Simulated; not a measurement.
# H₂ on a NbAl₃(110) slab cut from the I4/mmm phase: a line through a two-coordinate scan

Method: DFT PBE, scalar-relativistic, plane waves, PAW.

## Step 1: The structure to begin with

The structure is triclinic, space group P1 (No. 1). The conventional cell has a = 5.105 Å, b = 5.105 Å, c = 22.182 Å, α = 90.00°, β = 90.00°, γ = 115.50°. Al (site symmetry 1) has 5 Al at 2.72 to 2.89 Å and 2 Nb at 2.89 Å as nearest neighbours. Al (site symmetry 1) has 3 Nb at 2.65 to 2.72 Å and 8 Al at 2.89 to 2.94 Å as nearest neighbours. Nb (site symmetry 1) is surrounded by 11 Al at 2.72 to 2.94 Å. Al (site symmetry 1) has 2 H at 2.17 to 2.41 Å as nearest neighbours. Al (site symmetry 1) is surrounded by 1 H at 1.91 Å. Nb (site symmetry 1) has 1 H at 1.95 Å as nearest neighbours.

Coordinates:

```
CELL_PARAMETERS angstrom
5.10504 0.00000 0.00000
2.19795 4.60766 0.00000
0.00000 0.00000 22.18183
ATOMIC_POSITIONS crystal
Al 0.50000 0.00000 0.18033
Al 0.00000 0.50000 0.18033
Al 0.00000 0.00000 0.24173
Nb 0.50000 0.50000 0.24173
Al 0.00000 0.50000 0.30773
Al 0.50000 0.00000 0.30773
Al 0.50000 0.50000 0.36885
Nb 0.00000 0.00000 0.36132
H 0.17654 0.25000 0.38914
H 0.32346 0.25000 0.38914
```

This is the start of the line's first point, built on a substrate relaxed beforehand with the same method.

## Step 2: Plan of the line

Atoms count from 1 in the order of the input.

H2 lies flat over one site of a rigid substrate while its bond length and height are varied.

The axes are (1) distance H9-H10: 8 values from 0.650 to 2.650 Å; (2) height of the H2 axis above the plane of Al7: 9 values from 0.45 to 3.60 Å.

Nothing else is relaxed. Points are written as (first, second).

## Step 3: Grid point (0.750 Å, 0.45 Å)

A dipole layer in the vacuum cancels the field that periodic copies would set up if the slab's two faces differ.

Input file input.yaml:

```yaml
crystal:
  lattice:
    - [5.1050443413, 0.0, 0.0]
    - [2.1979512366, 4.6076553787, 0.0]
    - [0.0, 0.0, 22.1818333134]
  atoms:
    - { symbol: Al, position: [0.5, 0.0, 0.1803277458] }
    - { symbol: Al, position: [0.0, 0.5, 0.1803277458] }
    - { symbol: Al, position: [0.0, 0.0, 0.2417303512] }
    - { symbol: Nb, position: [0.5, 0.5, 0.2417303512] }
    - { symbol: Al, position: [0.0, 0.5, 0.3077292633] }
    - { symbol: Al, position: [0.5, 0.0, 0.3077292633] }
    - { symbol: Al, position: [0.5, 0.5, 0.3688528896] }
    - { symbol: Nb, position: [0.0, 0.0, 0.3613157757] }
    - { symbol: H, position: [0.1765432433, 0.25, 0.389139761] }
    - { symbol: H, position: [0.3234567567, 0.25, 0.389139761] }
basis:
  ecutwfc: 420
kpoints:
  mp_grid: { grid: [6, 6, 1] }
hamiltonian:
  xc: pbe
scf:
  occupations: { method: gaussian, width: 0.1 }
output:
  forces: true
  eigenvalues: true
efield:
  axis: 3
  dipole_correction: true
  ramp_width: 0.04
```

Launch:

```bash
> dft run input.yaml --threads 1 --pin off --max-ram 3072MiB --backend cpu --events-out ev --progress --plain --runs-dir out
```

Q: Estimate wall time and peak memory on 1 thread of Arm Neoverse V1, shared host.

About 29 s, with a peak of 0.66 GiB.
